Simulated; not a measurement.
**One shape, several levels: the pair Be2H3···H**

Aim: a comparison of 6 runs (UHF/STO-3G, BLYP/STO-3G, HSE06/STO-3G, PBE0/STO-3G, CCSDT(Q)/STO-3G, CCSD(T)/STO-3G) of the pair Be2H3···H. 

Program for the calculation: unnamed code.

28 further runs of the same task are left out: 28 set aside as unsound or not needed.

### 1 The structure to begin with

Be2H4 has 6 atoms, charge 0, and is taken as a singlet. The H5–Be4 distance was set to 2.585 Å, away from the relaxed value.

Bond lengths: Be1–H2 1.292 Å, Be1–H3 1.475 Å, H3–Be4 1.481 Å, Be1–H6 1.483 Å, Be4–H6 1.475 Å. Angles: Be1–H3–Be4 87.5°, Be1–H6–Be4 87.4°, H2–Be1–H3 134.0°, H2–Be1–H6 133.5°, H3–Be1–H6 92.5°, H3–Be4–H6 92.6°.

### 2 The energy at UHF/STO-3G (run 1)

File in.yaml:

```yaml
crystal:
  periodic: [false, false, false]
  atoms:
    - {symbol: Be, position_ang: [-1.051214, 2.054057, 0.186409]}
    - {symbol: H, position_ang: [-1.632354, 3.202057, 0.303149]}
    - {symbol: H, position_ang: [-1.530234, 0.659307, 0.180229]}
    - {symbol: Be, position_ang: [-0.117884, 0.243837, 0.015489]}
    - {symbol: H, position_ang: [1.050010, -2.053650, -0.189130]}
    - {symbol: H, position_ang: [0.361956, 1.638077, 0.015399]}
basis:
  gaussian: {orbitals: STO-3G}
magnetization: {spin_polarized: true}
hamiltonian: {xc: hf}
accuracy: high
```

Command:

```console
dft run in.yaml --threads 1 --pin off --max-ram 2610MiB --events-out events.jsonl --progress --plain --runs-dir runs
```

The log of the run:

```text
Warning: RAYON_NUM_THREADS=1 ignored (pool sized by the plan → 1); use --threads N
Functional definition: HF
  name "HF"
  exchange = exact_x
  correlation = 0
228 factors; integrals over basis functions are off by at most 2.0e-9 eV
mean field evaluation 1: about -839.9684 eV, gradient 1.1e1 eV
mean field evaluation 2: about -839.9469 eV, gradient 1.1e1 eV
mean field evaluation 4: about -841.7133 eV, gradient 1.3e0 eV
mean field evaluation 8: about -841.7358 eV, gradient 6.2e-6 eV
mean field evaluation 16: about -843.6869 eV, gradient 1.4e0 eV
mean field evaluation 32: about -843.7328 eV, gradient 1.3e-2 eV
mean field -843.68344469 eV, -31.0047947232 hartree, gradient 3.2e-8 eV, S^2 0.850106; 3 other end points of the search recorded, 0 dependent functions left out
reference -843.68344469 eV, -31.0047947232 hartree; 6, 6 occupied and 8, 8 virtual orbitals, 228 factors
Total energy: -843.68344469 eV, -31.0047947232 hartree
```

Run time: 0.1 s. Hardware: 1 thread of Arm Neoverse V1, shared host.

### 3 The energy at BLYP/STO-3G (run 2)

File molecule.yaml:

```yaml
crystal:
  periodic: [false, false, false]
  atoms:
    - {symbol: Be, position_ang: [-1.051214, 2.054057, 0.186409]}
    - {symbol: H, position_ang: [-1.632354, 3.202057, 0.303149]}
    - {symbol: H, position_ang: [-1.530234, 0.659307, 0.180229]}
    - {symbol: Be, position_ang: [-0.117884, 0.243837, 0.015489]}
    - {symbol: H, position_ang: [1.050010, -2.053650, -0.189130]}
    - {symbol: H, position_ang: [0.361956, 1.638077, 0.015399]}
basis:
  gaussian: {orbitals: STO-3G}
accuracy: high
hamiltonian: {xc: {name: BLYP}}
```

Command:

```console
dft run molecule.yaml --threads 1 --pin off --max-ram 2610MiB --events-out events.jsonl --progress --plain --runs-dir runs
```

The log of the run:

```text
Warning: RAYON_NUM_THREADS=1 ignored (pool sized by the plan → 1); use --threads N
Functional definition: BLYP
  name "BLYP"
  parameter beta = 0.0042
  parameter a = 0.04918
  parameter b = 0.132
  parameter c = 0.2533
  parameter d = 0.349
  exchange = b88_x(beta = beta)
  correlation = lyp_c(a = a, b = b, c = c, d = d)
228 factors; integrals over basis functions are off by at most 2.0e-9 eV
mean field evaluation 1: about -849.6353 eV, gradient 1.3e1 eV
mean field evaluation 2: about -843.3021 eV, gradient 2.2e1 eV
mean field evaluation 4: about -849.8696 eV, gradient 1.1e1 eV
mean field evaluation 8: about -850.7171 eV, gradient 3.7e-1 eV
mean field evaluation 16: about -850.6078 eV, gradient 2.5e-4 eV
mean field -850.60777968 eV, -31.2592593404 hartree, gradient 6.7e-9 eV, S^2 0.000000; 0 other end points of the search recorded, 0 dependent functions left out
reference -850.60782648 eV, -31.2592610604 hartree; 6, 6 occupied and 8, 8 virtual orbitals, 228 factors
Total energy: -850.60782648 eV, -31.2592610604 hartree
```

Run time: 0.89 s. Hardware: 1 thread of Arm Neoverse V1, shared host.

Runs 3 to 4 aren't shown in full; the table further down has their settings and results.

### 4 A single-point energy at CCSDT(Q)/STO-3G (run 5)

File job.yaml:

```yaml
crystal:
  periodic: [false, false, false]
  atoms:
    - {symbol: Be, position_ang: [-1.051214, 2.054057, 0.186409]}
    - {symbol: H, position_ang: [-1.632354, 3.202057, 0.303149]}
    - {symbol: H, position_ang: [-1.530234, 0.659307, 0.180229]}
    - {symbol: Be, position_ang: [-0.117884, 0.243837, 0.015489]}
    - {symbol: H, position_ang: [1.050010, -2.053650, -0.189130]}
    - {symbol: H, position_ang: [0.361956, 1.638077, 0.015399]}
basis:
  gaussian:
    orbitals: STO-3G
correlation:
  method: ccsdt_q
  frozen_orbitals: {Be: 0, H: 0}
accuracy: high
scf:
  omitted_lower_state_checks: [cluster_reference, increment]
```

Command:

```console
dft run job.yaml --threads 1 --pin off --max-ram 2610MiB --events-out events.jsonl --progress --plain --runs-dir runs
```

The log of the run:

```text
Warning: RAYON_NUM_THREADS=1 ignored (pool sized by the plan → 1); use --threads N
[... 41 lines left out ...]
WARN: these amplitudes may be one of several solutions (largest doubles amplitude 0.46, level shift 3.96 eV)
Total energy: -845.89073258 eV, -31.0859110571 hartree
Checks for a lower state left out: cluster_reference, increment
```

It took 0.4 s on 1 thread of Arm Neoverse V1, shared host.

### 5 A single-point energy at CCSD(T)/STO-3G (run 6)

File run.yaml:

```yaml
crystal:
  periodic: [false, false, false]
  atoms:
    - {symbol: Be, position_ang: [-1.051214, 2.054057, 0.186409]}
    - {symbol: H, position_ang: [-1.632354, 3.202057, 0.303149]}
    - {symbol: H, position_ang: [-1.530234, 0.659307, 0.180229]}
    - {symbol: Be, position_ang: [-0.117884, 0.243837, 0.015489]}
    - {symbol: H, position_ang: [1.050010, -2.053650, -0.189130]}
    - {symbol: H, position_ang: [0.361956, 1.638077, 0.015399]}
basis:
  gaussian:
    orbitals: STO-3G
scf:
  omitted_lower_state_checks: [cluster_reference, increment]
accuracy: high
correlation:
  method: ccsd_t
  frozen_orbitals: {Be: 0, H: 0}
```

Command:

```console
dft run run.yaml --threads 1 --pin off --max-ram 2610MiB --events-out events.jsonl --progress --plain --runs-dir runs
```

The log of the run:

```text
Warning: RAYON_NUM_THREADS=1 ignored (pool sized by the plan → 1); use --threads N
[... 39 lines left out ...]
WARN: these amplitudes may be one of several solutions (largest doubles amplitude 0.46, level shift 3.96 eV)
Total energy: -845.87394599 eV, -31.0852941611 hartree
Checks for a lower state left out: cluster_reference, increment
```

Run time: 0.14 s. Hardware: 1 thread of Arm Neoverse V1, shared host.

### 6 All runs side by side

| run | level | frozen core orbitals | energy (Eh) | wall time |
| --- | --- | --- | --- | --- |
| 1 | UHF/STO-3G | – | -31.004795 | 0.1 s |
| 2 | BLYP/STO-3G | – | -31.259261 | 0.89 s |
| 3 | HSE06/STO-3G | – | -31.202866 | 1.2 s |
| 4 | PBE0/STO-3G | – | -31.206679 | 0.87 s |
| 5 | CCSDT(Q)/STO-3G | 0 | -31.085911 | 0.4 s |
| 6 | CCSD(T)/STO-3G | 0 | -31.085294 | 0.14 s |

### 7 Summary of results

| quantity | value |
| --- | --- |
| run 6: total energy | -31.08529 Eh |
| run 6: correlation energy | -152.1 mEh |
| run 6: (T) correction | -2.01 mEh |
| run 6: T1 diagnostic | 0.010 |

What this shows: Below the UHF energy at the same shape and in the same basis (STO-3G): CCSDT(Q) -81.1 mEh; CCSD(T) -80.5 mEh. Some of these start from another determinant than that one, so these aren't their correlation energies. Totals of different functionals can't be ranked against each other. In runs 5, 6 the log says that unrestricted orbitals would lower the reference, so the values rest on an unstable closed-shell determinant (other closed-shell runs at this shape may share the fault). In runs 1, 2, 3, 4, 5, 6 the basis is minimal, so the values are rough. In runs 2, 3, 4, 6 a closed-shell determinant meets a far-stretched bond, which it describes badly. Spin contamination of the reference: run 1 ⟨S²⟩ = 0.85. Where it is this large, the reference is a mixture of spin states, and values that rest on it are in doubt. All runs together took 3.6 s, the longest 1.2 s.
